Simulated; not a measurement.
# Nb2Al: a trial structure relaxed, part 2 of 2

Aim: relax Nb2Al from this start, YCd2 type (P-3m1, No. 164), and see where it ends.

DFT PBE, scalar-relativistic, plane waves, PAW.

## 4. Relaxing cell and atoms

input.yaml

```yaml
crystal:
  lattice:
    - [4.6886254197, 0.0, 0.0]
    - [-2.3443127098, 4.0604687223, 0.0]
    - [0.0, 0.0, 2.7525310111]
  atoms:
    - { symbol: Al, position: [0.0, 0.0, 0.0] }
    - { symbol: Nb, position: [0.3333333333, 0.6666666667, 0.3576865966] }
    - { symbol: Nb, position: [0.6666666667, 0.3333333333, 0.6423134034] }
basis:
  ecutwfc: 420
kpoints:
  mp_grid: { grid: [12, 12, 16] }
hamiltonian:
  xc: pbe
scf:
  occupations: { method: gaussian, width: 0.1 }
output:
  forces: true
  stress: true
  eigenvalues: true
relax:
  adjacent_minimum: "off"
  f_tol: 0.01
  max_steps: 80
  cell: { stress_tol: 0.05 }
```

Launch:

```bash
dft run input.yaml --threads 1 --pin off --max-ram 2560MiB --backend cpu --events-out ev --progress --plain --runs-dir out
```

Standard output, shortened:

```text
Warning: RAYON_NUM_THREADS=1 ignored (pool sized by the plan → 1); use --threads N
[...]
Pseudopotentials: kind: paw
Pseudopotential: Al, paw, valence charge 3, recommended cutoff 420 eV (normal), Al.paw
Pseudopotential: Nb, paw, valence charge 13, recommended cutoff 420 eV (normal), Nb.paw
Functional definition: PBE
[...]
Crystal: 3 atoms, lattice volume = 52.403 Å³
Basis set: ecut = 420 eV, 1023 PW (Γ), exchange–correlation on 64×64×40 points (8 copies of the dense FFT grid, shifted against one another)
Bands: 19, of which v1, the nominal top of the filled ones, is band 15 counted from 1 (14 counted from 0)
Symmetry: 12 space group operations
Space group: P-3m1 (ITA 164), of the structure as read, at distance tolerance 3.7e-5 Å
k-points: 255 of 2304
[...]
SCF iter   1: F=—  HF=-9642.433994 eV  |F-HF|=—  |Δ(HF+E_count)|=         —  Δρ=4.04e-3  dr2=5.73e-3  ethr=1.77e-3  ⟨swp⟩=5.2  Hψ=22063  notcnv=0
[...]
  P = ⅓ Tr σ = 0.0146 GPa (0.146 kbar)
--- Band table (eV; the first three rows and the last of 255) ---
  k-point 0: bands = ["-39.8150", "-39.6133", "-16.1851", "-16.1851", "-15.5142", "-15.5142", "-15.1503", "-15.0834", "6.4387", "11.7584", "11.7584", "12.3298", "12.8735", "14.4897", "14.4897", "17.5743", "17.5801", "17.5801", "18.2285"]
[...]
--- Relaxed structure (4 steps of the walk, 3 accepted, 1 SCFs on fresh bases) ---
  F+E_penalty+E_count = -9642.43609532 eV   max|allowed force component| = 4.841e-4 eV/Å   (the final SCF, on the basis selected at the relaxed cell)
  cell:  # Å, volume = 52.5136 Å³
    - [4.693554069356097, -2.8897842804821164e-11, 1.3495828360446275e-19]
    - [-2.346777034653022, 4.064737058112658, -6.747914180123995e-20]
    - [7.922937483229606e-20, 1.84822268684978e-31, 2.752562099761807]
  atoms:
    - { symbol: Al, position: [3.539159240441946e-36, -3.293834878714812e-37, 0.0] }
    - { symbol: Nb, position: [0.3333333333333333, 0.6666666666666666, 0.3502447483613579] }
    - { symbol: Nb, position: [0.6666666666666667, 0.3333333333333333, 0.649755251638642] }
```

Run time: 53 s. Hardware: 1 thread of Intel Xeon 6975P-C (Granite Rapids), shared host; peak memory 0.53 GiB.

The steps of the relaxation:

```
step  energy from step 1 (eV/cell)  largest force component (eV/Å)  pressure (GPa)  volume (Å³)
   1                        0.0000                          0.1188            0.34        52.40
   2                        0.0088                          0.2519           -0.36        52.67
   3                       -0.0025                          0.0010           -0.08        52.55
   4                       -0.0025                          0.0005            0.01        52.51
   5                       -0.0025                          0.0005            0.01        52.51
```

Step 1 is the start. Step 5 repeats the geometry before it on a plane-wave basis chosen anew for that cell, so its energy need not be comparable with the rows above. Step 2 was tried and not accepted.

|  | before | after | change |
| --- | --- | --- | --- |
| a (Å) | 4.689 | 4.694 | +0.1 % |
| b (Å) | 4.689 | 4.694 | +0.1 % |
| c (Å) | 2.753 | 2.753 | 0.0 % |
| volume (Å³/atom) | 17.47 | 17.50 | +0.2 % |
| shortest distance (Å) | 2.753 | 2.753 | 0.0 % |
| space group (0.01 Å) | P-3m1 | P-3m1 | same |

The run keeps the 12 symmetry operations of the start, so it could not have lowered the symmetry.

## 5. A further run, with the input changed

input.yaml

```yaml
crystal:
  lattice:
    - [4.6935540694, 0.0, 0.0]
    - [-2.3467770347, 4.0647370581, 0.0]
    - [0.0, 0.0, 2.7525620998]
  atoms:
    - { symbol: Al, position: [0.0, 0.0, 0.0] }
    - { symbol: Nb, position: [0.3333333333, 0.6666666667, 0.3502447484] }
    - { symbol: Nb, position: [0.6666666667, 0.3333333333, 0.6497552516] }
basis:
  ecutwfc: 420
kpoints:
  mp_grid: { grid: [12, 12, 16] }
hamiltonian:
  xc: pbe
scf:
  occupations: { method: gaussian, width: 0.1 }
  max_iter: 80
output:
  forces: true
  eigenvalues: true
  stress: true
total_charge: -4
```

Launch:

```bash
dft run input.yaml --threads 1 --pin off --max-ram 2560MiB --backend cpu --events-out ev --progress --plain --runs-dir out
```

Standard output, shortened:

```text
Warning: RAYON_NUM_THREADS=1 ignored (pool sized by the plan → 1); use --threads N
[...]
[... 4 set-up lines as earlier in the session ...]
[...]
Crystal: 3 atoms, lattice volume = 52.514 Å³
Basis set: ecut = 420 eV, 1023 PW (Γ), exchange–correlation on 64×64×40 points (8 copies of the dense FFT grid, shifted against one another)
Bands: 21, of which v1, the nominal top of the filled ones, is band 17 counted from 1 (16 counted from 0)
[... 2 set-up lines as earlier in the session ...]
k-points: 255 of 2304
[...]
SCF iter   1: F=—  HF=-9607.141952 eV  |F-HF|=—  |Δ(HF+E_count)|=         —  Δρ=2.99e-1  dr2=9.99e1  ethr=1.77e-3  ⟨swp⟩=6.0  Hψ=26826  notcnv=0
[...]
SCF iter   8: F=-9580.213707 eV  HF=-9580.213707 eV  |F-HF|=3.96e-8  |Δ(HF+E_count)|=   2.44e-7  Δρ=9.36e-6  dr2=5.03e-8  ethr=3.03e-10  ⟨swp⟩=8.4  Hψ=29668  notcnv=0
[...]
SCF converged after 8 iterations
Free energy (F): -9580.213707 eV
[...]
E sigma→0 (E₀):  -9580.209629 eV
Entropy (-TS):   -0.008156 eV (-2.719 meV/atom)
Fermi energy:    16.593124 eV
[...]
--- Forces (eV/Å), atoms counted from 1 ---
  atom   1  Al     0.00000000     0.00000000     0.00000000
  atom   2  Nb    -0.00000000     0.00000000    -0.91157931
  atom   3  Nb     0.00000000    -0.00000000     0.91157931
[...]
--- Stress (GPa, compression-positive) ---
      -65.066350       0.000000      -0.000000
        0.000000     -65.066350       0.000000
       -0.000000       0.000000     -46.382364
  P = ⅓ Tr σ = -58.8384 GPa (-588.384 kbar)
--- Band table (eV; the first three rows and the last of 255) ---
  k-point 0: bands = ["-38.8579", "-38.6399", "-15.3379", "-15.3379", "-14.6053", "-14.6053", "-14.2865", "-14.2128", "5.2658", "11.0043", "11.0043", "12.2229", "12.6234", "14.4183", "14.4183", "16.9625", "17.6012", "17.6012", "18.4661", "18.4661", "19.8403"]
[...]
```

Run time: 16 s. Hardware: 1 thread of Intel Xeon 6975P-C (Granite Rapids), shared host; peak memory 0.5 GiB.

## 6. A look at that input

The program finished normally. It gives a pressure of -59 GPa, far from the sound run.

The suspect setting: total_charge is -4. The typed charge changes the electron count, so this is no longer the system that was meant.

To undo it: delete total_charge (the default then holds).

| run | ending | energy change | pressure (GPa) | gap (eV) | force (eV/Å) | cycles | time |
| --- | --- | --- | --- | --- | --- | --- | --- |
| step 4 | converged | - | 0.0 | 0.00 | 0.00 | - | 53 s |
| altered | converged | not comparable | -58.8 | 0.00 | 0.91 | 8 | 16 s |

After a change of charge the difference of the totals has no physical meaning; the pressure goes from 0.0 to -58.8 GPa and the largest force goes from 0.00 to 0.91 eV/Å. A charged periodic cell is neutralised by a uniform background, so its energy and pressure also depend on the cell's size.

## 7. Results

The summary covers parts 1 to 2. Changes of volume or cell count from the first structure of part 1.

Formation energies count from the elements, computed with the same settings in runs not shown here.

```
                          quantity                                                                       value
                              cell  a = 4.694 Å, b = 4.694 Å, c = 2.753 Å, α = 90.00°, β = 90.00°, γ = 120.00°
                       space group                                                             P-3m1 (No. 164)
                            volume                                                               17.50 Å³/atom
                   gap on the mesh                                                                none (metal)
formation energy from the elements                                                              -0.119 eV/atom
```

What this shows: The space group stayed P-3m1, and from the first guess the volume went from 15.14 to 17.50 Å³/atom. With -0.12 eV/atom it lies under the elements, which doesn't yet make it stable against other compounds of them.
